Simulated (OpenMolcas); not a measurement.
# CoN2H6Cl2 (SMILES [NH3]->[Co](<-[NH3])([Cl])[Cl]), step by step

Aim: a series of 10 runs (ROHF/ANO-R0, CASSCF(7,5)/ANO-R1, CASPT2(7,5)/ANO-R1, PC-NEVPT2(7,5)/ANO-R1, MC-PDFT[tPBE](7,5)/ANO-R1, SC-NEVPT2(7,5)/ANO-R1) of Cl2CoH6N2. 

The calculation is run with OpenMolcas 26.06.

1 further run of the same task is left out (it didn't finish).

## (1) The molecule

The species is CoN2H6Cl2 (11 atoms), meant as a quartet with charge 0. As SMILES, `[NH3]->[Co](<-[NH3])([Cl])[Cl]`. The shape comes from GFN2-xTB, which is rough for such elements, and wasn't checked as a minimum.

Bond lengths: Co1–Cl2 2.052 Å, Co1–Cl3 2.053 Å, Co1–N4 2.322 Å, Co1–N8 2.322 Å, N4–H5 1.015 Å, N4–H6 1.014 Å, N4–H7 1.014 Å, N8–H9 1.014 Å, N8–H10 1.014 Å, N8–H11 1.015 Å. Some angles: Cl2–Co1–Cl3 144.1°, Cl2–Co1–N4 100.0°, Cl2–Co1–N8 99.9°, Cl3–Co1–N4 99.7°, Cl3–Co1–N8 99.8°, N4–Co1–N8 112.4°, Co1–N4–H5 106.6°, Co1–N4–H6 113.3°, Co1–N4–H7 112.2°, Co1–N8–H9 113.1°.

## (2) The energy at ROHF/ANO-R0 (sfX2C) (run 1)

Contents of struct.xyz:

```xyz
11

Co     0.751890     0.002740     0.527900
Cl     0.154340     0.010800     2.490620
Cl     2.386480    -0.000800    -0.713500
N     -0.306510     1.928950    -0.221820
H      0.145650     2.708810     0.245240
H     -1.293620     1.959310     0.008830
H     -0.199350     2.060360    -1.221910
N     -0.303840    -1.931220    -0.204480
H     -0.412300    -1.969070    -1.212020
H     -1.211760    -2.062870     0.227980
H      0.289030    -2.707020     0.073150
```

Contents of step1.input:

```
&GATEWAY
  COORD=struct.xyz
  BASIS=ANO-R0
  GROUP=NoSym

&SEWARD

&SCF
  UHF
  SPIN=4
  PRORBITALS=1 1

&RASSCF
  FILEORB=$Project.UnaOrb
  SPIN=4
  NACTEL=3 0 0
  INACTIVE=39
  RAS2=3
  OUTORBITALS=Canonical
  ORBLISTING=NoCore
```

The run is started by

```
$ export MOLCAS_MEM=1860
$ pymolcas step1.input > step1.log
```

The log of the run, cut to the lines that bear on the results:

```text
--- Start Module: gateway ---
[...]
--- Stop Module: gateway /rc=_RC_ALL_IS_WELL_ ---
[...]
      Basis functions           49
[...]
--- Start Module: scf ---
[...]
       Convergence after  28 Iterations
[...]
::    Total SCF energy                              -2425.5276262789
[...]
      Total spin, S                                     1.5010287813
[...]
--- Stop Module: scf /rc=_RC_ALL_IS_WELL_ ---
[...]
--- Start Module: rasscf ---
[...]
      Number of active orbitals                  3
[...]
      Spin quantum number                      1.5
[...]
      Active orbitals                            3
[...]
      Number of CSFs                             1
[...]
      Number of root(s) required                 1
[...]
      Convergence after 12 iterations
[...]
      printout of CI-coefficients larger than  0.05 for root  1
      energy=   -2425.526917
      conf/sym  111     Coeff  Weight
             1  uuu   1.00000 1.00000
      Natural orbitals and occupation numbers for root  1
      sym 1:   1.000000   1.000000   1.000000
      ************************************************************************************************************************
      *                                                    Final results                                                     *
[...]
::    RASSCF root number  1 Total energy:  -2425.52691712
[...]
      Total electronic charge=   81.000000
      Total            charge=   -0.000000
[...]
      Dipole Moment (debye):
      Origin of the operator (angstrom)=    0.7483    0.0029    0.5241
                   X= -5.7317E+00               Y= -2.5509E-02               Z= -4.0062E+00           Total=  6.9930E+00
      Quadrupole Moment (debye*angstrom):
[...]
--- Stop Module: rasscf /rc=_RC_ALL_IS_WELL_ ---
[...]
```

Wall time 9 s (1 thread of Arm Neoverse V1, shared host); peak memory 0.41 GiB.

## (3) The vertical excitations at CASSCF(7,5)/ANO-R1 (sfX2C, RICD fitting, 10 states averaged) (run 2)

struct.xyz is that of step 2.

Contents of step2.input:

```
* Cl2CoH6N2 CASSCF
&GATEWAY
Coord = struct.xyz
Basis = ANO-R0
Group = NoSym
&SEWARD
&RASSCF
FileOrb = $CurrDir/step1.RasOrb
Alter = 2
1 26 38
1 31 39
Spin = 4
Nactel = 7 0 0
Inactive = 37
Ras2 = 5
CIRoot = 10 10 1
OrbListing = Nothing
>>> COPY $Project.RunFile RUNFIL1
>>> COPY $Project.RasOrb INPORB
&GATEWAY
Coord = struct.xyz
Basis = ANO-R1
Group = NoSym
RICD
&SEWARD
>>> COPY $Project.RunFile RUNFIL2
&EXPBAS
&RASSCF
FileOrb = $Project.ExpOrb
Spin = 4
Nactel = 7 0 0
Inactive = 37
Ras2 = 5
CIRoot = 10 10 1
OrbListing = NoCore
OrbAppear = Compact
```

The run is started by

```
$ export MOLCAS_MEM=1860
$ pymolcas step2.input > step2.log
```

The log of the run:

```text
--- Start Module: gateway ---

                                              &GATEWAY

                       available to each process: 1.9 GB of memory, 1 thread

++    Symmetry information:
      ---------------------

                    Character Table for C1

                             E
                    a        1  x, y, xy, Rz, z, xz, Ry, yz, Rx, I
--

++    Basis set information:
      ----------------------

      Basis set label: CO.ANO-R...4S2P1D.

      Electronic valence basis set:
      ------------------
      Associated Effective Charge  27.000000 au
      Associated Actual Charge     27.000000 au
      Nuclear Model: Finite nucleus - Gaussian distribution
        Gaussian exponent, Xi/bohr**(-2):  2.87167E+08

      Shell  nPrim  nBasis  Cartesian Spherical Contaminant
         s      20       4        X
         p      12       2        X
         d       9       1                 X

      Basis set label: CL.ANO-R...3S2P.

      Electronic valence basis set:
      ------------------
      Associated Effective Charge  17.000000 au
      Associated Actual Charge     17.000000 au
      Nuclear Model: Finite nucleus - Gaussian distribution
        Gaussian exponent, Xi/bohr**(-2):  3.84638E+08

      Shell  nPrim  nBasis  Cartesian Spherical Contaminant
         s      17       3        X
         p      11       2        X

      Basis set label: N.ANO-R...2S1P.

      Electronic valence basis set:
      ------------------
      Associated Effective Charge   7.000000 au
      Associated Actual Charge      7.000000 au
      Nuclear Model: Finite nucleus - Gaussian distribution
        Gaussian exponent, Xi/bohr**(-2):  6.28656E+08

      Shell  nPrim  nBasis  Cartesian Spherical Contaminant
         s      13       2        X
         p       8       1        X

      Basis set label: H.ANO-R...1S.

      Electronic valence basis set:
      ------------------
      Associated Effective Charge   1.000000 au
      Associated Actual Charge      1.000000 au
      Nuclear Model: Finite nucleus - Gaussian distribution
        Gaussian exponent, Xi/bohr**(-2):  2.12482E+09

      Shell  nPrim  nBasis  Cartesian Spherical Contaminant
         s       7       1        X

      Basis set label: N.ANO-R...2S1P.

      Electronic valence basis set:
      ------------------
      Associated Effective Charge   7.000000 au
      Associated Actual Charge      7.000000 au
      Nuclear Model: Finite nucleus - Gaussian distribution
        Gaussian exponent, Xi/bohr**(-2):  6.28656E+08

      Shell  nPrim  nBasis  Cartesian Spherical Contaminant
         s      13       2        X
         p       8       1        X

      Basis set label: H.ANO-R...1S.

      Electronic valence basis set:
      ------------------
      Associated Effective Charge   1.000000 au
      Associated Actual Charge      1.000000 au
      Nuclear Model: Finite nucleus - Gaussian distribution
        Gaussian exponent, Xi/bohr**(-2):  2.12482E+09

      Shell  nPrim  nBasis  Cartesian Spherical Contaminant
         s       7       1        X
--

++    Molecular structure info:
      -------------------------

                    ************************************************
                    **** Cartesian Coordinates / bohr, angstrom ****
                    ************************************************

     Center  Label                x              y              z                     x              y              z
        1      CO1              1.420866       0.005178       0.997586              0.751890       0.002740       0.527900
        2      CL2              0.291660       0.020409       4.706590              0.154340       0.010800       2.490620
        3      CL3              4.509794      -0.001512      -1.348320              2.386480      -0.000800      -0.713500
[... 7 lines of this table left out ...]
       11      H11              0.546188      -5.115526       0.138233              0.289030      -2.707020       0.073150

                    ***************************************
                    *    InterNuclear Distances / bohr    *
                    ***************************************

               1 CO1           2 CL2           3 CL3           4 N4            5 H5            6 H6
    1 CO1      0.000000
    2 CL2      3.877118        0.000000
    3 CL3      3.878762        7.379367        0.000000
    4 N4       4.388307        6.338056        6.329279        0.000000
[... 6 lines of this table left out ...]
   11 H11      5.265469        6.878408        6.638762        8.850274       10.243185        9.312258

               7 H7            8 N8            9 H9           10 H10          11 H11
    7 H7       0.000000
    8 N8       7.786679        0.000000
    9 H9       7.625168        1.916310        0.000000
   10 H10      8.478151        1.916626        3.117495        0.000000
   11 H11      9.381040        1.918271        3.098284        3.100114        0.000000

                    *******************************************
                    *    InterNuclear Distances / angstrom    *
                    *******************************************

               1 CO1           2 CL2           3 CL3           4 N4            5 H5            6 H6
    1 CO1      0.000000
    2 CL2      2.051682        0.000000
    3 CL3      2.052552        3.904993        0.000000
    4 N4       2.322192        3.353955        3.349310        0.000000
[... 6 lines of this table left out ...]
   11 H11      2.786366        3.639897        3.513081        4.683363        5.420460        4.927835

[... 74 lines left out ...]
      Nuclear repulsion energy =  533.25701977
[... 90 lines left out ...]
      Note: transformation to natural orbitals
[... 11 lines left out ...]
      printout of CI-coefficients larger than  0.05 for root  2
[... 9 lines left out ...]
      energy=   -2425.511975
[... 9 lines left out ...]
      conf/sym  11111     Coeff  Weight
[... 16 lines left out ...]
      printout of CI-coefficients larger than  0.05 for root  6
[... 9 lines left out ...]
      energy=   -2425.498448
[... 9 lines left out ...]
      conf/sym  11111     Coeff  Weight
[... 15 lines left out ...]
      printout of CI-coefficients larger than  0.05 for root 10
[... 11 lines left out ...]
      Natural orbitals and occupation numbers for root  2
[... 11 lines left out ...]
      Natural orbitals and occupation numbers for root  6
[... 11 lines left out ...]
      Natural orbitals and occupation numbers for root 10
[... 20 lines left out ...]
      Final state energy(ies):
[... 5 lines left out ...]
::    RASSCF root number  4 Total energy:  -2425.50792644
[... 3 lines left out ...]
::    RASSCF root number  8 Total energy:  -2425.44625450
[... 31 lines left out ...]
      Dipole Moment (debye):
[... 233 lines left out ...]
      Dipole Moment (debye):
[... 234 lines left out ...]
      Dipole Moment (debye):
[... 236 lines left out ...]
      Dipole Moment (debye):
[... 234 lines left out ...]
      Dipole Moment (debye):
[... 208 lines left out ...]
      Natural orbitals for root   2 are written to the RASORB.2 file
[... 3 lines left out ...]
      Natural orbitals for root   6 are written to the RASORB.6 file
[... 3 lines left out ...]
      Natural orbitals for root  10 are written to the RASORB.10 file
[... 3 lines left out ...]
      Spin density orbitals for root   4 are written to the SPDORB.4 file
[... 3 lines left out ...]
      Spin density orbitals for root   8 are written to the SPDORB.8 file
[... 298 lines left out ...]
      weights                                0.100 0.100 0.100 0.100 0.100 0.100 0.100 0.100 0.100 0.100
[... 49 lines left out ...]
      printout of CI-coefficients larger than  0.05 for root  1
[... 11 lines left out ...]
      energy=   -2426.406857
[... 9 lines left out ...]
      conf/sym  11111     Coeff  Weight
[... 15 lines left out ...]
      printout of CI-coefficients larger than  0.05 for root  5
[... 9 lines left out ...]
      energy=   -2426.393246
[... 9 lines left out ...]
      conf/sym  11111     Coeff  Weight
[... 15 lines left out ...]
      printout of CI-coefficients larger than  0.05 for root  9
[... 11 lines left out ...]
      energy=   -2426.307752
[... 13 lines left out ...]
      Natural orbitals and occupation numbers for root  3
[... 11 lines left out ...]
      Natural orbitals and occupation numbers for root  7
[... 12 lines left out ...]
      *                                                    Final results                                                     *
[... 19 lines left out ...]
::    RASSCF root number  1 Total energy:  -2426.41309539
[... 3 lines left out ...]
::    RASSCF root number  5 Total energy:  -2426.39421555
[... 3 lines left out ...]
::    RASSCF root number  9 Total energy:  -2426.31052509
[... 200 lines left out ...]
      Von Neumann Entropy (Root   2) =  1.74453
[... 249 lines left out ...]
      Von Neumann Entropy (Root   4) =  1.65419
[... 247 lines left out ...]
      Von Neumann Entropy (Root   6) =  1.73249
[... 247 lines left out ...]
      Von Neumann Entropy (Root   8) =  1.70178
[... 250 lines left out ...]
      Von Neumann Entropy (Root  10) =  1.62655
[... 7 lines left out ...]
      Mulliken charges per centre and basis function type
      ---------------------------------------------------

                CO1     CL2     CL3     N4      H5      H6      H7      N8      H9      H10     H11
      1s       2.0000  2.0000  2.0000  2.0008  0.4496  0.4629  0.4621  2.0008  0.4627  0.4621  0.4494
      2s       2.0000  2.0000  2.0000  1.5159  0.2272  0.2282  0.2288  1.5159  0.2283  0.2288  0.2272
      2px      2.0000  2.0000  2.0000  1.2461  0.0158  0.0316  0.0140  1.2477  0.0148  0.0291  0.0175
[... 30 lines of this table left out ...]
      N-E      1.1450 -0.6475 -0.6478 -0.6737  0.2590  0.2446  0.2452 -0.6738  0.2447  0.2452  0.2591

      Total electronic charge=   81.000000

      Total            charge=   -0.000000
--

      Expectation values of various properties for root number: 10
      -----------------------------------------------------------

++    Molecular properties:
      ---------------------

      Charge (e):
                      =   -0.0000
      Dipole Moment (debye):
      Origin of the operator (angstrom)=    0.7483    0.0029    0.5241
                   X= -5.5184E+00               Y= -2.3254E-02               Z= -3.8530E+00           Total=  6.7304E+00
      Quadrupole Moment (debye*angstrom):
      Origin of the operator (angstrom)=    0.7483    0.0029    0.5241
                  XX= -5.5177E+01              XY=  2.9063E-02              XZ=  1.1415E+01              YY= -3.8564E+01
                  YZ= -9.1637E-02              ZZ= -6.3579E+01
      In traceless form (debye*angstrom)
                  XX= -4.1057E+00              XY=  4.3595E-02              XZ=  1.7122E+01              YY=  2.0815E+01
                  YZ= -1.3746E-01              ZZ= -1.6709E+01
--

      Mulliken spin population analysis for root number: 10
      ---------------------------------------------------

++    Molecular charges:
      ------------------

      Mulliken spin population per centre and basis function type
      ---------------------------------------------------

                CO1     CL2     CL3     N4      H5      H6      H7      N8      H9      H10     H11
      1s       0.0000 -0.0000 -0.0000 -0.0000 -0.0002 -0.0005 -0.0004 -0.0000 -0.0005 -0.0004 -0.0002
      2s       0.0000 -0.0000 -0.0000  0.0005  0.0000 -0.0001 -0.0001  0.0005 -0.0001 -0.0001  0.0000
      2px      0.0000 -0.0000 -0.0000  0.0009  0.0000  0.0000  0.0000  0.0008  0.0000  0.0000 -0.0000
[... 28 lines of this table left out ...]
      Total    2.9315  0.0284  0.0283  0.0069 -0.0001 -0.0005 -0.0004  0.0068 -0.0005 -0.0004 -0.0001

      Total electronic spin=    3.000000
--

      LoProp population analysis for root number: 10
      -----------------------------------------------

++    LoProp analysis:
      ----------------

++    Static properties:
      ------------------

      LoProp Charges per center

                   CO1      CL2      CL3      N4       H5       H6       H7       N8       H9       H10
      Nuclear     27.0000  17.0000  17.0000   7.0000   1.0000   1.0000   1.0000   7.0000   1.0000   1.0000
      Electronic -25.6534 -17.7383 -17.7384  -7.9779  -0.6489  -0.6547  -0.6534  -7.9782  -0.6546  -0.6534

      Total        1.3466  -0.7383  -0.7384  -0.9779   0.3511   0.3453   0.3466  -0.9782   0.3454   0.3466

                   H11
      Nuclear      1.0000
      Electronic  -0.6488

      Total        0.3512
--

      Natural Bond Order analysis for root number: 10

++    Natural Bond Order analysis
      ---------------------------
      Based on LoProp computed density
      -------------------------------------------------------------------------------------
      Atom A       Atom B       Bond Order
      -------------------------------------------------------------------------------------
      NBO located      0.989 non-bonded electrons on atom CO1
      NBO located      0.993 non-bonded electrons on atom CO1
      NBO located      0.995 non-bonded electrons on atom CO1
      NBO located      0.997 non-bonded electrons on atom CO1
      NBO located      1.000 non-bonded electrons on atom CO1
      NBO located      1.000 non-bonded electrons on atom CO1
      NBO located      1.000 non-bonded electrons on atom CO1
      NBO located      1.000 non-bonded electrons on atom CO1
      NBO located      1.000 non-bonded electrons on atom CO1
      NBO located      1.011 non-bonded electrons on atom CL2
      NBO located      0.999 non-bonded electrons on atom CL2
      NBO located      1.000 non-bonded electrons on atom CL2
      NBO located      1.000 non-bonded electrons on atom CL2
      NBO located      1.000 non-bonded electrons on atom CL2
      NBO located      1.000 non-bonded electrons on atom CL2
      NBO located      1.011 non-bonded electrons on atom CL3
      NBO located      0.999 non-bonded electrons on atom CL3
      NBO located      1.000 non-bonded electrons on atom CL3
      NBO located      1.000 non-bonded electrons on atom CL3
      NBO located      1.000 non-bonded electrons on atom CL3
      NBO located      1.000 non-bonded electrons on atom CL3
      NBO located      0.995 non-bonded electrons on atom N4
      NBO located      0.908 non-bonded electrons on atom N4
      NBO located      0.995 non-bonded electrons on atom N8
      NBO located      0.908 non-bonded electrons on atom N8
      The remaining   17.981 electrons are to be considered as diffuse
--

--

      Average orbitals are written to the RASORB file
      Natural orbitals for root   1 are written to the RASORB.1 file
      Natural orbitals for root   2 are written to the RASORB.2 file
      Natural orbitals for root   3 are written to the RASORB.3 file
      Natural orbitals for root   4 are written to the RASORB.4 file
      Natural orbitals for root   5 are written to the RASORB.5 file
      Natural orbitals for root   6 are written to the RASORB.6 file
      Natural orbitals for root   7 are written to the RASORB.7 file
      Natural orbitals for root   8 are written to the RASORB.8 file
      Natural orbitals for root   9 are written to the RASORB.9 file
      Natural orbitals for root  10 are written to the RASORB.10 file
      Spin density orbitals for root   1 are written to the SPDORB.1 file
      Spin density orbitals for root   2 are written to the SPDORB.2 file
      Spin density orbitals for root   3 are written to the SPDORB.3 file
      Spin density orbitals for root   4 are written to the SPDORB.4 file
      Spin density orbitals for root   5 are written to the SPDORB.5 file
      Spin density orbitals for root   6 are written to the SPDORB.6 file
      Spin density orbitals for root   7 are written to the SPDORB.7 file
      Spin density orbitals for root   8 are written to the SPDORB.8 file
      Spin density orbitals for root   9 are written to the SPDORB.9 file
      Spin density orbitals for root  10 are written to the SPDORB.10 file

--- Stop Module: rasscf /rc=_RC_ALL_IS_WELL_ ---
           step2.rasscf.molden.7 step2.rasscf.molden.8 step2.rasscf.molden.9 step2.rasscf.molden.10 step2.LoProp.molden step2.RasOrb step2.RasOrb.1 step2.RasOrb.2 step2.RasOrb.3
           step2.RasOrb.4 step2.RasOrb.5 step2.RasOrb.6 step2.RasOrb.7 step2.RasOrb.8 step2.RasOrb.9 step2.RasOrb.10 step2.rasscf.h5 step2.SpdOrb.1 step2.SpdOrb.2 step2.SpdOrb.3
           step2.SpdOrb.4 step2.SpdOrb.5 step2.SpdOrb.6 step2.SpdOrb.7 step2.SpdOrb.8 step2.SpdOrb.9 step2.SpdOrb.10 xmldump
--- Module rasscf spent 18 seconds ---

.##################.
.# Happy landing! #.
.##################.

    Timing: Wall=38.38 User=35.81 System=2.54
```

It took 39 s on 1 thread of Arm Neoverse V1, shared host; peak memory 0.41 GiB.

The roots found:

| excited state | energy (eV) |
| --- | --- |
| 1 | 0.170 |
| 2 | 0.311 |
| 3 | 0.487 |
| 4 | 0.514 |
| 5 | 0.540 |
| 6 | 0.785 |
| 7 | 2.274 |
| 8 | 2.791 |
| 9 | 2.867 |

Runs 3 to 8 aren't shown in full; the table further down has their settings and results.

(Part 1 of 2 ends here.)
